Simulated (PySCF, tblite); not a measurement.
# C5H12NP: changes of charge

Aim: compute the changes of charge of C5H12NP (`C[C@H]1C[P@](C)(=N)C1`).

Computed with tblite 0.8.0 and PySCF 2.14.0 and routines of our own; the level stands in each step. Atoms count from 0.

## (1) The starting structure

19 atoms, charge 0, multiplicity 1; geometry from: start built from the parent or by distance geometry.

## (2) Geometry optimisation with GFN2-xTB

What the job is given:

```
{"job": {"kind": "relax", "xc": "GFN2-xTB", "basis": "xTB"}, "charge": 0, "multiplicity": 1}
C     -2.425700    -0.128200     0.304200
C     -1.102300     0.152000    -0.357500
C     -0.121200     1.068800     0.490000
P      1.172400     0.150400    -0.260900
C      2.410700    -0.295900     0.920700
N      1.665900     0.719500    -1.750200
C     -0.111000    -1.072400    -0.355300
H     -2.319900    -0.503900     1.331200
H     -3.001300    -0.859500    -0.276200
H     -3.040600     0.796300     0.367400
H     -1.262300     0.529200    -1.357300
H     -0.243400     0.962900     1.572500
H     -0.223400     2.140800     0.254400
H      3.050900     0.567600     1.141900
H      3.056800    -1.061500     0.515600
H      1.977300    -0.656800     1.867000
H      0.867400     0.944300    -2.327700
H     -0.167100    -1.710700    -1.246000
H     -0.202800    -1.724400     0.539600
```

Run with:

```console
$ OMP_NUM_THREADS=1 python redox_run.py task.json out
```

One launch serves the whole session: the jobs run in the order shown.

The program printed:

```text
step      E/eV     max force
  0    -604.51021    6.321
  1    -604.97879    2.108
  2    -605.05199    0.605
  3    -605.09665    0.868
  4    -605.15212    0.756
  5    -605.17336    0.453
  6    -605.20395    0.449
  7    -605.22507    0.470
  8    -605.24377    0.414
  9    -605.25811    0.363
 10    -605.27230    0.343
 11    -605.28509    0.303
 12    -605.29768    0.261
 13    -605.31165    0.275
 14    -605.32567    0.266
 15    -605.33598    0.228
 16    -605.34148    0.135
 17    -605.34412    0.119
 18    -605.34615    0.117
 19    -605.34797    0.127
 20    -605.34930    0.096
 21    -605.35028    0.084
 22    -605.35116    0.063
 23    -605.35200    0.066
 24    -605.35267    0.062
 25    -605.35315    0.050
 26    -605.35354    0.047
 27    -605.35399    0.058
 28    -605.35457    0.074
 29    -605.35531    0.085
 30    -605.35635    0.085
 31    -605.35797    0.138
 32    -605.36051    0.196
 33    -605.36370    0.227
 34    -605.36662    0.141
 35    -605.36907    0.133
 36    -605.37078    0.127
 37    -605.37216    0.123
 38    -605.37371    0.100
 39    -605.37508    0.081
 40    -605.37645    0.108
 41    -605.37808    0.124
 42    -605.38031    0.155
 43    -605.38283    0.128
 44    -605.38537    0.103
 45    -605.38717    0.107
 46    -605.38828    0.071
 47    -605.38923    0.073
 48    -605.39039    0.073
 49    -605.39118    0.059
 50    -605.39190    0.059
 51    -605.39250    0.059
 52    -605.39309    0.063
 53    -605.39370    0.058
 54    -605.39433    0.062
 55    -605.39485    0.081
 56    -605.39536    0.049
 57    -605.39588    0.062
 58    -605.39651    0.063
 59    -605.39693    0.059
 60    -605.39803    0.087
 61    -605.39997    0.126
 62    -605.40198    0.248
 63    -605.39534    0.360
 64    -605.40532    0.140
 65    -605.40746    0.142
 66    -605.40648    0.238
 67    -605.41201    0.087
 68    -605.41396    0.061
 69    -605.41068    0.258
 70    -605.41623    0.046
 71    -605.41688    0.046
 72    -605.41702    0.070
 73    -605.41762    0.035
 74    -605.41774    0.029
 75    -605.41808    0.027
 76    -605.41819    0.025
 77    -605.41839    0.028
 78    -605.41848    0.025
 79    -605.41857    0.023
 80    -605.41865    0.023
 81    -605.41875    0.025
 82    -605.41885    0.029
 83    -605.41898    0.028
 84    -605.41908    0.018
 85    -605.41914    0.017
 86    -605.41917    0.016
 87    -605.41920    0.012
 88    -605.41923    0.011
 89    -605.41926    0.010
```

Hardware: 1 thread of Arm Neoverse N1, shared host.

Step by step: (not every step is listed)

```tsv
step	energy from step 0 (eV)	largest force (eV/Å)
0	0.0000	6.3211
1	-0.4686	2.1081
2	-0.5418	0.6052
3	-0.5864	0.8676
4	-0.6419	0.7559
5	-0.6631	0.4534
6	-0.6937	0.4487
7	-0.7149	0.4703
8	-0.7336	0.4145
15	-0.8258	0.2280
22	-0.8410	0.0635
29	-0.8451	0.0854
36	-0.8606	0.1272
43	-0.8726	0.1284
50	-0.8817	0.0591
57	-0.8857	0.0622
64	-0.8951	0.1397
71	-0.9067	0.0464
78	-0.9083	0.0254
84	-0.9089	0.0185
85	-0.9089	0.0165
86	-0.9090	0.0157
87	-0.9090	0.0123
88	-0.9090	0.0107
89	-0.9090	0.0096
```

Close pairs (by a distance rule), those that changed most:

```tsv
bond	before (Å)	after (Å)	change (Å)
C2–P3	1.755	1.876	+0.121
P3–N5	1.669	1.556	-0.113
P3–C6	1.775	1.876	+0.101
P3–C4	1.769	1.815	+0.046
C1–C2	1.588	1.545	-0.043
C1–C6	1.575	1.545	-0.030
C0–H9	1.112	1.088	-0.024
C6–H18	1.111	1.089	-0.022
```

The end geometry stands in the next job.

## (3) Harmonic vibrations with GFN2-xTB

What the job is given:

```
{"job": {"kind": "ir", "xc": "GFN2-xTB", "basis": "xTB"}, "charge": 0, "multiplicity": 1}
C     -1.976957    -0.353411     0.919778
C     -1.272088     0.140226    -0.333362
C     -0.293381     1.302586    -0.052376
P      1.184687     0.216089    -0.444899
C      1.870112    -0.379944     1.126547
N      2.394286     0.584657    -1.351050
C     -0.264328    -0.885704    -0.899157
H     -1.255785    -0.643678     1.680284
H     -2.600564    -1.215519     0.690209
H     -2.613318     0.428961     1.329308
H     -2.027765     0.416578    -1.073056
H     -0.353947     1.713860     0.954123
H     -0.388305     2.124469    -0.763578
H      2.479328     0.421153     1.540153
H      2.511392    -1.230033     0.902948
H      1.088491    -0.664744     1.825744
H      2.152209     0.930593    -2.269698
H     -0.349042    -1.020083    -1.978585
H     -0.304632    -1.867557    -0.429989
```

The program printed:

```text
mode    cm-1     km/mol
  1      79.5      1.84
  2     109.0      1.39
  3     160.7      0.31
  4     211.0      1.73
  5     220.8      0.57
  6     268.2      9.21
  7     278.4     13.45
  8     362.6      2.20
  9     372.3      0.06
 10     455.9    106.52
 11     525.7     14.34
 12     658.0      4.04
 13     686.0     29.19
 14     719.9      2.95
 15     751.8     19.82
 16     794.3     49.57
 17     833.7     60.89
 18     839.2     22.24
 19     886.9      3.72
 20     932.9    141.97
 21     955.4      0.82
 22     984.3     77.68
 23    1004.4      0.61
 24    1071.2      4.96
 25    1128.3      3.72
 26    1148.9      1.36
 27    1181.4     36.08
 28    1199.3      3.86
 29    1224.2    262.10
 30    1256.6      3.95
 31    1295.5     14.36
 32    1324.8      5.23
 33    1404.5      1.44
 34    1411.5      2.17
 35    1426.9      3.49
 36    1435.3      3.35
 37    1440.6      0.01
 38    1498.9      0.85
 39    1502.0      2.43
 40    2945.4     32.54
 41    2971.1      4.54
 42    2975.3     54.93
 43    2989.3      7.05
 44    2990.6     26.46
 45    3006.6      0.47
 46    3011.6      6.06
 47    3023.6     21.59
 48    3024.5     41.80
 49    3029.1     36.98
 50    3037.1     32.76
 51    3395.5      6.20
ZPE 421.328  H(298)-E 447.879  G(298)-E 334.764 kJ/mol  S 379.39 J/(mol K)
```

The strongest bands and the atoms that carry them (share of the mass-weighted mode):

```tsv
cm⁻¹	km/mol	atoms
456	106.5	H16 86 %
794	49.6	P3 21 %, H16 19 %, C4 14 %
834	60.9	H13 31 %, H14 30 %, C4 17 %
933	142.0	H16 49 %
984	77.7	H7 16 %, H17 12 %, H12 12 %
1224	262.1	N5 42 %, P3 31 %
2975	54.9	H12 43 %, H17 38 %
3024	41.8	H8 46 %, H9 44 %
```

## (4) Optimising the geometry at B3LYP-D3(BJ)/ma-def2-SVP

Settings changed since step 3:

```diff
@@ -1,2 +1,2 @@
-{"job": {"kind": "ir", "xc": "GFN2-xTB", "basis": "xTB"}, "charge": 0, "multiplicity": 1}
+{"job": {"xc": "B3LYP", "basis": "ma-def2-SVP", "d3": "d3bj", "grid": 1, "kind": "geom"}, "charge": 0, "multiplicity": 1}
 C     -1.976957    -0.353411     0.919778
```

The program printed:

```text
step   0  E = -593.59971260  max force = 0.019625
step   1  E = -593.60224599  max force = 0.001825
step   2  E = -593.60229338  max force = 0.000204
step   3  E = -593.60229664  max force = 0.000645
step   4  E = -593.60229559  max force = 0.000623
step   5  E = -593.60231056  max force = 0.000273
optimisation converged
```

Run time: 2.5 min. Hardware: 1 thread of Arm Neoverse N1, shared host; peak memory 0.72 GiB.

The steps of the relaxation:

```tsv
step	energy from step 0 (eV)	largest force component (eV/Å)
0	0.0000	1.0092
1	-0.0689	0.0938
2	-0.0702	0.0105
3	-0.0703	0.0332
4	-0.0703	0.0320
5	-0.0707	0.0140
```

Close pairs (by a distance rule), those that changed most:

```tsv
bond	before (Å)	after (Å)	change (Å)
P3–N5	1.556	1.578	+0.023
C1–C2	1.545	1.563	+0.017
C1–C6	1.545	1.562	+0.017
C0–H7	1.088	1.101	+0.014
C0–H9	1.088	1.102	+0.013
C0–H8	1.088	1.102	+0.013
C6–H18	1.089	1.101	+0.012
C2–H11	1.089	1.101	+0.012
```

The next job starts from the end point, and lists it.

```tsv
at the end point	value
point group (found at 0.08 Å tolerance)	Cs
rotational constants (GHz, main isotopes)	3.787, 1.606, 1.452
dipole moment (D)	3.91
```

## (5) Single point (C5H12NP): PBE0-D3(BJ)/ma-def2-SVP

Geometry: B3LYP-D3(BJ)/ma-def2-SVP.

What the job is given:

```
{"job": {"kind": "sp", "xc": "PBE0", "basis": "ma-def2-SVP", "d3": "d3bj", "grid": 2}, "charge": 0, "multiplicity": 1}
C     -1.989620    -0.264465     0.889586
C     -1.248922     0.199472    -0.362599
C     -0.212870     1.340549    -0.105273
P      1.199912     0.152788    -0.403220
C      1.737626    -0.476907     1.214953
N      2.500153     0.441161    -1.250172
C     -0.268664    -0.864654    -0.952125
H     -1.292509    -0.583794     1.680385
H     -2.648439    -1.118336     0.664368
H     -2.611745     0.545072     1.303644
H     -1.993116     0.507386    -1.114286
H     -0.259417     1.833526     0.878094
H     -0.225546     2.117328    -0.884972
H      2.365936     0.288543     1.693000
H      2.346028    -1.378122     1.051096
H      0.884198    -0.715726     1.862416
H      2.344643     0.807453    -2.189186
H     -0.301168    -0.917441    -2.051072
H     -0.354260    -1.886755    -0.551879
```

The program printed:

```text
coarse grid: 15560 points
cycle   1  E = -592.9724176325  dE =  6.910e-01  |g| = 6.157e-01  |ddm| = 5.679e+00
cycle   2  E = -592.8082034662  dE =  1.642e-01  |g| = 1.015e+00  |ddm| = 5.437e+00
cycle   3  E = -593.0590055227  dE = -2.508e-01  |g| = 1.932e-01  |ddm| = 4.464e+00
cycle   4  E = -593.0685407086  dE = -9.535e-03  |g| = 3.242e-02  |ddm| = 4.144e-01
cycle   5  E = -593.0687916968  dE = -2.510e-04  |g| = 9.850e-03  |ddm| = 1.170e-01
cycle   6  E = -593.0688144535  dE = -2.276e-05  |g| = 2.463e-03  |ddm| = 2.750e-02
cycle   7  E = -593.0688159782  dE = -1.525e-06  |g| = 4.628e-04  |ddm| = 5.188e-03
final grid: 143424 points
cycle   8  E = -593.1399952310  dE = -2.933e-05  |g| = 9.428e-03  |ddm| = 1.560e-01
cycle   9  E = -593.1399841957  dE =  1.104e-05  |g| = 1.169e-02  |ddm| = 3.234e-02
cycle  10  E = -593.1400174484  dE = -3.325e-05  |g| = 1.507e-03  |ddm| = 1.972e-02
cycle  11  E = -593.1400179910  dE = -5.427e-07  |g| = 2.692e-04  |ddm| = 3.401e-03
cycle  12  E = -593.1400180069  dE = -1.587e-08  |g| = 8.786e-05  |ddm| = 8.780e-04
cycle  13  E = -593.1400180088  dE = -1.875e-09  |g| = 1.980e-05  |ddm| = 2.204e-04
converged SCF energy = -593.1400180088
```

It took 20 s on 1 thread of Arm Neoverse N1, shared host; peak memory 0.67 GiB.

## (6) Single point (C5H12NP+ (doublet)): PBE0-D3(BJ)/ma-def2-SVP

Geometry: B3LYP-D3(BJ)/ma-def2-SVP, that of another charge or spin state.

Settings changed since step 5:

```diff
@@ -1,2 +1,2 @@
-{"job": {"kind": "sp", "xc": "PBE0", "basis": "ma-def2-SVP", "d3": "d3bj", "grid": 2}, "charge": 0, "multiplicity": 1}
+{"job": {"kind": "sp", "xc": "PBE0", "basis": "ma-def2-SVP", "d3": "d3bj", "grid": 2}, "charge": 1, "multiplicity": 2}
 C     -1.989620    -0.264465     0.889586
```

The program printed:

```text
final grid: 143424 points
cycle   1  E = -592.2994024532  dE =  4.664e-01  |g| = 8.909e-01  |ddm| = 1.669e+00
cycle   2  E = -586.9619986403  dE =  5.337e+00  |g| = 2.114e+00  |ddm| = 8.066e+01
cycle   3  E = -592.6118153920  dE = -5.650e+00  |g| = 4.327e-01  |ddm| = 8.071e+01
cycle   4  E = -592.7653956425  dE = -1.536e-01  |g| = 3.385e-01  |ddm| = 1.660e+00
cycle   5  E = -592.8144544897  dE = -4.906e-02  |g| = 1.978e-01  |ddm| = 6.861e-01
cycle   6  E = -592.8335258338  dE = -1.907e-02  |g| = 1.135e-01  |ddm| = 2.987e-01
cycle   7  E = -592.8424964504  dE = -8.971e-03  |g| = 1.979e-02  |ddm| = 3.181e-01
cycle   8  E = -592.8427357058  dE = -2.393e-04  |g| = 6.449e-03  |ddm| = 4.480e-02
cycle   9  E = -592.8427920713  dE = -5.637e-05  |g| = 3.434e-03  |ddm| = 1.914e-02
cycle  10  E = -592.8428239059  dE = -3.183e-05  |g| = 2.280e-03  |ddm| = 1.328e-02
cycle  11  E = -592.8428543102  dE = -3.040e-05  |g| = 1.693e-03  |ddm| = 1.609e-02
cycle  12  E = -592.8428830883  dE = -2.878e-05  |g| = 8.661e-04  |ddm| = 2.363e-02
cycle  13  E = -592.8428904744  dE = -7.386e-06  |g| = 5.327e-04  |ddm| = 1.345e-02
cycle  14  E = -592.8428918435  dE = -1.369e-06  |g| = 2.430e-04  |ddm| = 6.550e-03
cycle  15  E = -592.8428919518  dE = -1.084e-07  |g| = 1.427e-04  |ddm| = 1.684e-03
cycle  16  E = -592.8428919727  dE = -2.092e-08  |g| = 4.375e-05  |ddm| = 5.832e-04
cycle  17  E = -592.8428919746  dE = -1.820e-09  |g| = 2.009e-05  |ddm| = 1.528e-04
converged SCF energy = -592.8428919746
```

It took 60 s on 1 thread of Arm Neoverse N1, shared host; peak memory 0.72 GiB.

## (7) Geometry optimisation with GFN2-xTB

This step treats C₅H₁₂NP+ (doublet), labelled `C[C@H]1C[P@+](C)([NH])C1` (the label fixes atoms and charge, not where charge and spin sit).

What the job is given:

```
{"job": {"kind": "relax", "xc": "GFN2-xTB", "basis": "xTB"}, "charge": 1, "multiplicity": 2}
C     -1.973400    -0.270600     0.884300
C     -1.259700     0.208100    -0.385600
C     -0.195400     1.332900    -0.102100
P      1.197400     0.167400    -0.423800
C      1.734400    -0.480700     1.226300
N      2.489200     0.439400    -1.259000
C     -0.268200    -0.858800    -0.963100
H     -1.281100    -0.574800     1.685400
H     -2.639400    -1.125200     0.663100
H     -2.621100     0.542400     1.308900
H     -2.000000     0.503400    -1.121200
H     -0.267900     1.826800     0.878000
H     -0.236700     2.119700    -0.868400
H      2.373400     0.286600     1.684100
H      2.338600    -1.361200     1.051600
H      0.877800    -0.713800     1.883400
H      2.345800     0.813600    -2.186200
H     -0.304700    -0.928900    -2.054600
H     -0.356300    -1.880900    -0.543500
```

The program printed:

```text
step      E/eV     max force
  0    -592.31784    2.445
  1    -592.44434    0.794
  2    -592.48461    0.445
  3    -592.49934    0.341
  4    -592.51212    0.228
  5    -592.51824    0.275
  6    -592.52311    0.200
  7    -592.52562    0.135
  8    -592.52829    0.111
  9    -592.53077    0.114
 10    -592.53331    0.112
 11    -592.53572    0.112
 12    -592.53808    0.114
 13    -592.54030    0.106
 14    -592.54248    0.115
 15    -592.54460    0.106
 16    -592.54670    0.121
 17    -592.54883    0.117
 18    -592.55121    0.118
 19    -592.55412    0.160
 20    -592.55760    0.153
 21    -592.56136    0.153
 22    -592.56522    0.158
 23    -592.56903    0.156
 24    -592.57242    0.165
 25    -592.57476    0.108
 26    -592.57588    0.068
 27    -592.57625    0.080
 28    -592.57680    0.067
 29    -592.57717    0.040
 30    -592.57766    0.035
 31    -592.57782    0.041
 32    -592.57814    0.043
 33    -592.57842    0.038
 34    -592.57880    0.043
 35    -592.57921    0.058
 36    -592.57977    0.071
 37    -592.58046    0.065
 38    -592.58115    0.050
 39    -592.58169    0.046
 40    -592.58215    0.050
 41    -592.58268    0.060
 42    -592.58328    0.058
 43    -592.58377    0.051
 44    -592.58407    0.035
 45    -592.58426    0.034
 46    -592.58442    0.029
 47    -592.58456    0.030
 48    -592.58469    0.032
 49    -592.58483    0.030
 50    -592.58501    0.030
 51    -592.58518    0.030
 52    -592.58532    0.028
 53    -592.58543    0.025
 54    -592.58555    0.025
 55    -592.58570    0.031
 56    -592.58587    0.033
 57    -592.58604    0.038
 58    -592.58620    0.032
 59    -592.58632    0.021
 60    -592.58641    0.019
 61    -592.58646    0.015
 62    -592.58652    0.020
 63    -592.58658    0.018
 64    -592.58663    0.013
 65    -592.58667    0.012
 66    -592.58669    0.015
 67    -592.58673    0.015
 68    -592.58677    0.016
 69    -592.58682    0.018
 70    -592.58686    0.015
 71    -592.58690    0.017
 72    -592.58697    0.020
 73    -592.58706    0.023
 74    -592.58715    0.023
 75    -592.58721    0.015
 76    -592.58725    0.015
 77    -592.58728    0.014
 78    -592.58731    0.012
 79    -592.58734    0.011
 80    -592.58736    0.011
 81    -592.58738    0.011
 82    -592.58740    0.013
 83    -592.58743    0.011
 84    -592.58744    0.010
```

Step by step: (not every step is listed)

```tsv
step	energy from step 0 (eV)	largest force (eV/Å)
0	0.0000	2.4452
1	-0.1265	0.7940
2	-0.1668	0.4451
3	-0.1815	0.3411
4	-0.1943	0.2281
5	-0.2004	0.2753
6	-0.2053	0.1996
7	-0.2078	0.1350
8	-0.2104	0.1110
15	-0.2268	0.1061
22	-0.2474	0.1577
29	-0.2593	0.0399
36	-0.2619	0.0710
43	-0.2659	0.0507
50	-0.2672	0.0300
57	-0.2682	0.0383
64	-0.2688	0.0132
71	-0.2691	0.0171
78	-0.2695	0.0123
79	-0.2695	0.0114
80	-0.2695	0.0110
81	-0.2695	0.0112
82	-0.2696	0.0130
83	-0.2696	0.0109
84	-0.2696	0.0103
```

Close pairs (by a distance rule), those that changed most:

```tsv
bond	before (Å)	after (Å)	change (Å)
P3–C4	1.852	1.811	-0.042
P3–C6	1.869	1.904	+0.035
C1–C6	1.567	1.532	-0.035
C0–H9	1.123	1.088	-0.034
C6–H18	1.108	1.089	-0.019
C0–H8	1.106	1.087	-0.018
C0–C1	1.533	1.515	-0.018
C4–H15	1.104	1.087	-0.017
```

The final coordinates are the input of the step that follows.

[end of part 1 of 4]
